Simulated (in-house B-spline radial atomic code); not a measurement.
# Re²⁺ in a hard spherical wall

Wanted: the cost of confining Re²⁺, radius by radius. More than one configuration is followed.

The numbers are computed with in-house B-spline radial atomic code version 1 (scalar-relativistic (spin-free one-electron X2C) PBE, spherical fractional occupations, Fermi nucleus, basis-set limit), except any that are marked as measured or tabulated.

### Step 1. The atom as given

```
element       : rhenium (Z = 75)
charge        : +2
electrons     : 73
configuration : [Xe] 4f14 5d5
Hamiltonian   : scalar-relativistic (X2C)
nucleus       : Fermi, rms radius 5.370 fm
```

Outer shells as boxes (Hund's rule):

[Xe] 4f14 5d5
```
[Xe] core
4f [↑↓][↑↓][↑↓][↑↓][↑↓][↑↓][↑↓]
5d [↑ ][↑ ][↑ ][↑ ][↑ ]
```

The boxes only draw the filling; these runs are spin-restricted and spherical.

Settings of the run:

```ini
Z = 75
electrons = 73.0
configuration = [Xe] 4f14 5d5
hamiltonian = x2c
method = pbe,pbe
spin_polarised = False
nucleus = fermi
rms_radius = 5.3698
mass_number = 187
atomic_mass = 186.955752217
speed_of_light = 137.035999084
```

This reference run was done before. Its total energy is -16692.671621 hartree, and its levels are (the highest eight at most):

| orbital | occupation | energy (eV) | <r> (bohr) |
| --- | --- | --- | --- |
| 3d | 10 | -1892.80 | 0.1792 |
| 4s | 2 | -614.85 | 0.4406 |
| 4p | 6 | -464.56 | 0.4677 |
| 4d | 10 | -271.27 | 0.5002 |
| 5s | 2 | -101.53 | 1.038 |
| 5p | 6 | -63.794 | 1.205 |
| 4f | 14 | -58.888 | 0.5807 |
| 5d | 5 | -21.391 | 1.784 |

### Step 2. Wall at 6.4 bohr, configuration [Xe] 4f14 5d5

Settings: those of step 1 with these lines changed.

```diff
@@ -11 +11,2 @@
 speed_of_light = 137.035999084
+wall_radius = 6.4
```

Main fields of the result record, rounded:

```text
status: converged
iterations: 10
energy [hartree]: {"total": -16692.670669, "kinetic": 18885.7919648, "nuclear": -41736.6718541, "coulomb": 6494.34261625, "xc": -336.133395916}
orbitals [hartree, bohr; first row names the columns]:
  - ["name", "occ", "eps", "<r>"]
  - ["1s", 2.0, -2624.956, 0.017227]
  - ["2s", 2.0, -455.57407, 0.075413]
  - ["2p", 6.0, -399.12102, 0.067765]
  - ["3s", 2.0, -105.96354, 0.19694]
  - ["3p", 6.0, -89.221175, 0.1971]
  - ["3d", 10.0, -69.557192, 0.17921]
  - ["4s", 2.0, -22.593317, 0.44065]
  - ["4p", 6.0, -17.070197, 0.46773]
  - ["4d", 10.0, -9.9668297, 0.50021]
  - ["5s", 2.0, -3.7292514, 1.0376]
  - ["5p", 6.0, -2.3425378, 1.2053]
  - ["4f", 14.0, -2.162116, 0.58074]
  - ["5d", 5.0, -0.78443268, 1.78]
sum_r [bohr^k]: {"-1": 576.0218, "1": 38.98778, "2": 42.33559}
energy_minus_base [hartree]: 0.000952207283
```

It took 0.17 s on 1 thread, shared host.

energy_minus_base is the energy less that of the reference run.

### Step 3. Wall at 3.61 bohr, configuration [Xe] 4f14 5d5

Settings: those of step 2 with these lines changed.

```diff
@@ -11,2 +11,2 @@
 speed_of_light = 137.035999084
-wall_radius = 6.4
+wall_radius = 3.61
```

Main fields:

```text
status: converged
iterations: 10
energy [hartree]: {"total": -16692.4522752, "kinetic": 18887.0302768, "nuclear": -41747.5252989, "coulomb": 6504.39706312, "xc": -336.354316163}
orbitals [hartree, bohr; first row names the columns]:
  - ["name", "occ", "eps", "<r>"]
  - ["1s", 2.0, -2624.8102, 0.017227]
  - ["2s", 2.0, -455.42704, 0.075413]
  - ["2p", 6.0, -398.97385, 0.067765]
  - ["3s", 2.0, -105.82059, 0.19694]
  - ["3p", 6.0, -89.078199, 0.19711]
  - ["3d", 10.0, -69.41358, 0.17921]
  - ["4s", 2.0, -22.452105, 0.44065]
  - ["4p", 6.0, -16.929015, 0.46774]
  - ["4d", 10.0, -9.825705, 0.50024]
  - ["5s", 2.0, -3.5997167, 1.0406]
  - ["5p", 6.0, -2.2214349, 1.2099]
  - ["4f", 14.0, -2.0225947, 0.58171]
  - ["5d", 5.0, -0.65055508, 1.6322]
sum_r [bohr^k]: {"-1": 576.1664, "1": 38.2962, "2": 38.84937}
energy_minus_base [hartree]: 0.219346015
```

Run time: 0.11 s. Hardware: 1 thread, shared host.

### Step 4. Wall at 2.15 bohr, configuration [Xe] 4f14 5d5

Settings: those of step 3 with these lines changed.

```diff
@@ -11,2 +11,2 @@
 speed_of_light = 137.035999084
-wall_radius = 3.61
+wall_radius = 2.15
```

Main fields:

```text
status: converged
iterations: 9
energy [hartree]: {"total": -16687.3837828, "kinetic": 18910.3506471, "nuclear": -41836.3645933, "coulomb": 6576.89206506, "xc": -338.261901652}
orbitals [hartree, bohr; first row names the columns]:
  - ["name", "occ", "eps", "<r>"]
  - ["1s", 2.0, -2623.6252, 0.017227]
  - ["2s", 2.0, -454.27118, 0.075416]
  - ["2p", 6.0, -397.81265, 0.067769]
  - ["3s", 2.0, -104.73645, 0.19697]
  - ["3p", 6.0, -87.993445, 0.19715]
  - ["3d", 10.0, -68.320495, 0.17927]
  - ["4s", 2.0, -21.417301, 0.44097]
  - ["4p", 6.0, -15.898801, 0.46831]
  - ["4d", 10.0, -8.803437, 0.50181]
  - ["5s", 2.0, -2.7533417, 1.0244]
  - ["5p", 6.0, -1.328449, 1.1219]
  - ["4f", 14.0, -1.0298085, 0.58714]
  - ["5d", 5.0, 0.59867377, 1.2407]
sum_r [bohr^k]: {"-1": 577.3501, "1": 35.8751, "2": 30.59305}
energy_minus_base [hartree]: 5.28783836
```

Wall time 0.1 s (1 thread, shared host).

### Step 5. Wall at 6.4 bohr, configuration [Kr] 4d10 4f14 5s2 5p5 5d5 5f1

Settings of the run:

```ini
Z = 75
electrons = 73.0
configuration = [Kr] 4d10 4f14 5s2 5p5 5d5 5f1
hamiltonian = x2c
method = pbe,pbe
spin_polarised = False
nucleus = fermi
rms_radius = 5.3698
mass_number = 187
atomic_mass = 186.955752217
speed_of_light = 137.035999084
wall_radius = 6.4
```

Main fields:

```text
status: converged
iterations: 10
energy [hartree]: {"total": -16690.2847738, "kinetic": 18883.4222863, "nuclear": -41709.8023412, "coulomb": 6471.76927187, "xc": -335.673990788}
orbitals [hartree, bohr; first row names the columns]:
  - ["name", "occ", "eps", "<r>"]
  - ["1s", 2.0, -2625.3112, 0.017227]
  - ["2s", 2.0, -455.90782, 0.075412]
  - ["2p", 6.0, -399.45677, 0.067764]
  - ["3s", 2.0, -106.28581, 0.19693]
  - ["3p", 6.0, -89.543718, 0.1971]
  - ["3d", 10.0, -69.879857, 0.1792]
  - ["4s", 2.0, -22.91519, 0.44066]
  - ["4p", 6.0, -17.392389, 0.46773]
  - ["4d", 10.0, -10.288507, 0.5001]
  - ["4f", 14.0, -2.4782733, 0.57789]
  - ["5s", 2.0, -4.0125122, 1.03]
  - ["5p", 5.0, -2.6033935, 1.1877]
  - ["5d", 5.0, -0.97831572, 1.6702]
  - ["5f", 1.0, -0.11967447, 3.5645]
sum_r [bohr^k]: {"-1": 575.6642, "1": 40.65324, "2": 51.71393}
energy_minus_base [hartree]: 2.38684738
```

Wall time 0.12 s (1 thread, shared host).

### Step 6. Wall at 3.61 bohr, configuration [Kr] 4d10 4f14 5s2 5p5 5d5 5f1

Settings: those of step 5 with these lines changed.

```diff
@@ -11,2 +11,2 @@
 speed_of_light = 137.035999084
-wall_radius = 6.4
+wall_radius = 3.61
```

Main fields:

```text
status: converged
iterations: 9
energy [hartree]: {"total": -16689.6538601, "kinetic": 18885.2391243, "nuclear": -41728.2215116, "coulomb": 6489.3413163, "xc": -336.0127891}
orbitals [hartree, bohr; first row names the columns]:
  - ["name", "occ", "eps", "<r>"]
  - ["1s", 2.0, -2625.0645, 0.017227]
  - ["2s", 2.0, -455.65821, 0.075412]
  - ["2p", 6.0, -399.2074, 0.067763]
  - ["3s", 2.0, -106.03549, 0.19693]
  - ["3p", 6.0, -89.293452, 0.1971]
  - ["3d", 10.0, -69.629427, 0.1792]
  - ["4s", 2.0, -22.668606, 0.44069]
  - ["4p", 6.0, -17.146286, 0.46777]
  - ["4d", 10.0, -10.042883, 0.50018]
  - ["4f", 14.0, -2.2341851, 0.57903]
  - ["5s", 2.0, -3.7798634, 1.0332]
  - ["5p", 5.0, -2.3799911, 1.1947]
  - ["5d", 5.0, -0.76220305, 1.5958]
  - ["5f", 1.0, 0.4659183, 2.1511]
sum_r [bohr^k]: {"-1": 575.9096, "1": 38.92636, "2": 41.21218}
energy_minus_base [hartree]: 3.01776108
```

Wall time 0.1 s (1 thread, shared host).

### Step 7. Wall at 2.15 bohr, configuration [Kr] 4d10 4f14 5s2 5p5 5d5 5f1

Settings: those of step 6 with these lines changed.

```diff
@@ -11,2 +11,2 @@
 speed_of_light = 137.035999084
-wall_radius = 3.61
+wall_radius = 2.15
```

Main fields:

```text
status: converged
iterations: 9
energy [hartree]: {"total": -16683.1857379, "kinetic": 18910.188273, "nuclear": -41827.3263872, "coulomb": 6572.08926273, "xc": -338.136886399}
orbitals [hartree, bohr; first row names the columns]:
  - ["name", "occ", "eps", "<r>"]
  - ["1s", 2.0, -2623.7401, 0.017227]
  - ["2s", 2.0, -454.35129, 0.075414]
  - ["2p", 6.0, -397.89666, 0.067766]
  - ["3s", 2.0, -104.78763, 0.19697]
  - ["3p", 6.0, -88.045313, 0.19714]
  - ["3d", 10.0, -68.373492, 0.17926]
  - ["4s", 2.0, -21.484323, 0.44112]
  - ["4p", 6.0, -15.96856, 0.4685]
  - ["4d", 10.0, -8.8749739, 0.50205]
  - ["4f", 14.0, -1.0986767, 0.58707]
  - ["5s", 2.0, -2.816291, 1.0222]
  - ["5p", 5.0, -1.3845662, 1.1195]
  - ["5d", 5.0, 0.55091613, 1.2384]
  - ["5f", 1.0, 2.8212567, 1.2981]
sum_r [bohr^k]: {"-1": 577.23, "1": 36.02606, "2": 31.0211}
energy_minus_base [hartree]: 9.48588325
```

It took 0.1 s on 1 thread, shared host.

### Step 8. Wall at 6.4 bohr, configuration [Xe] 4f14 5d4 5f1

Settings of the run:

```ini
Z = 75
electrons = 73.0
configuration = [Xe] 4f14 5d4 5f1
hamiltonian = x2c
method = pbe,pbe
spin_polarised = False
nucleus = fermi
rms_radius = 5.3698
mass_number = 187
atomic_mass = 186.955752217
speed_of_light = 137.035999084
wall_radius = 6.4
```

Main fields:

```text
status: converged
iterations: 10
energy [hartree]: {"total": -16691.8964896, "kinetic": 18885.423748, "nuclear": -41720.8753808, "coulomb": 6479.40809465, "xc": -335.852951417}
orbitals [hartree, bohr; first row names the columns]:
  - ["name", "occ", "eps", "<r>"]
  - ["1s", 2.0, -2625.1679, 0.017227]
  - ["2s", 2.0, -455.78772, 0.075412]
  - ["2p", 6.0, -399.33477, 0.067765]
  - ["3s", 2.0, -106.17321, 0.19694]
  - ["3p", 6.0, -89.430874, 0.1971]
  - ["3d", 10.0, -69.767532, 0.1792]
  - ["4s", 2.0, -22.802286, 0.44065]
  - ["4p", 6.0, -17.279292, 0.46774]
  - ["4d", 10.0, -10.176088, 0.50021]
  - ["5s", 2.0, -3.9296525, 1.0342]
  - ["5p", 6.0, -2.5327149, 1.1957]
  - ["4f", 14.0, -2.3701915, 0.57982]
  - ["5d", 4.0, -0.93468499, 1.704]
  - ["5f", 1.0, -0.1160845, 3.5991]
sum_r [bohr^k]: {"-1": 575.8114, "1": 40.42528, "2": 51.06909}
energy_minus_base [hartree]: 0.775131554
```

Run time: 0.12 s. Hardware: 1 thread, shared host.

### Step 9. Wall at 3.61 bohr, configuration [Xe] 4f14 5d4 5f1

Settings: those of step 8 with these lines changed.

```diff
@@ -11,2 +11,2 @@
 speed_of_light = 137.035999084
-wall_radius = 6.4
+wall_radius = 3.61
```

Main fields:

```text
status: converged
iterations: 10
energy [hartree]: {"total": -16691.259729, "kinetic": 18887.140355, "nuclear": -41738.9806032, "coulomb": 6496.76003374, "xc": -336.179514614}
orbitals [hartree, bohr; first row names the columns]:
  - ["name", "occ", "eps", "<r>"]
  - ["1s", 2.0, -2624.9253, 0.017227]
  - ["2s", 2.0, -455.54191, 0.075412]
  - ["2p", 6.0, -399.08923, 0.067764]
  - ["3s", 2.0, -105.92653, 0.19694]
  - ["3p", 6.0, -89.184248, 0.1971]
  - ["3d", 10.0, -69.520744, 0.1792]
  - ["4s", 2.0, -22.559193, 0.44068]
  - ["4p", 6.0, -17.036666, 0.46778]
  - ["4d", 10.0, -9.933912, 0.50029]
  - ["5s", 2.0, -3.6997888, 1.0374]
  - ["5p", 6.0, -2.3120166, 1.2026]
  - ["4f", 14.0, -2.129486, 0.58097]
  - ["5d", 4.0, -0.71821266, 1.6137]
  - ["5f", 1.0, 0.48664154, 2.1624]
sum_r [bohr^k]: {"-1": 576.0526, "1": 38.69221, "2": 40.46103}
energy_minus_base [hartree]: 1.41189215
```

It took 0.11 s on 1 thread, shared host.

### Step 10. Wall at 2.15 bohr, configuration [Xe] 4f14 5d4 5f1

Settings: those of step 9 with these lines changed.

```diff
@@ -11,2 +11,2 @@
 speed_of_light = 137.035999084
-wall_radius = 3.61
+wall_radius = 2.15
```

Main fields:

```text
status: converged
iterations: 9
energy [hartree]: {"total": -16685.1185217, "kinetic": 18911.0401687, "nuclear": -41833.5495627, "coulomb": 6575.60897985, "xc": -338.21810748}
orbitals [hartree, bohr; first row names the columns]:
  - ["name", "occ", "eps", "<r>"]
  - ["1s", 2.0, -2623.663, 0.017227]
  - ["2s", 2.0, -454.29979, 0.075415]
  - ["2p", 6.0, -397.84338, 0.067767]
  - ["3s", 2.0, -104.73829, 0.19697]
  - ["3p", 6.0, -87.995749, 0.19714]
  - ["3d", 10.0, -68.325356, 0.17925]
  - ["4s", 2.0, -21.431361, 0.4411]
  - ["4p", 6.0, -15.915193, 0.46849]
  - ["4d", 10.0, -8.8220382, 0.5021]
  - ["5s", 2.0, -2.7806125, 1.0238]
  - ["5p", 6.0, -1.353559, 1.1212]
  - ["4f", 14.0, -1.0484403, 0.58805]
  - ["5d", 4.0, 0.57653186, 1.24]
  - ["5f", 1.0, 2.8438912, 1.2986]
sum_r [bohr^k]: {"-1": 577.3126, "1": 35.94124, "2": 30.80078}
energy_minus_base [hartree]: 7.55309951
```

Run time: 0.1 s. Hardware: 1 thread, shared host.

### Step 11. Results

| configuration | radius (bohr) | energy above the free system (eV) | highest level (eV) |
| --- | --- | --- | --- |
| [Xe] 4f14 5d5 | 6.4 | 0.0259 | -21.346 (5d) |
| [Xe] 4f14 5d5 | 3.61 | 5.969 | -17.703 (5d) |
| [Xe] 4f14 5d5 | 2.15 | 143.89 | 16.291 (5d) |
| [Kr] 4d10 4f14 5s2 5p5 5d5 5f1 | 6.4 | 64.949 | -3.257 (5f) |
| [Kr] 4d10 4f14 5s2 5p5 5d5 5f1 | 3.61 | 82.117 | 12.678 (5f) |
| [Kr] 4d10 4f14 5s2 5p5 5d5 5f1 | 2.15 | 258.12 | 76.770 (5f) |
| [Xe] 4f14 5d4 5f1 | 6.4 | 21.092 | -3.159 (5f) |
| [Xe] 4f14 5d4 5f1 | 3.61 | 38.420 | 13.242 (5f) |
| [Xe] 4f14 5d4 5f1 | 2.15 | 205.53 | 77.386 (5f) |

What this shows: For [Xe] 4f14 5d5 the energy above the free reference is 0.0259 eV at 6.4 bohr and 143.89 eV at 2.15 bohr. Its highest level passes zero between 3.61 and 2.15 bohr; in smaller spheres the level is positive, pushed up by confinement, and the wall keeps the electron in. Of [Xe] 4f14 5d5 and [Kr] 4d10 4f14 5s2 5p5 5d5 5f1, the first stays lower at every radius that both share. At 2.15 bohr the lowest of all 3 is [Xe] 4f14 5d5. A hard wall is a crude model of an atom's surroundings.
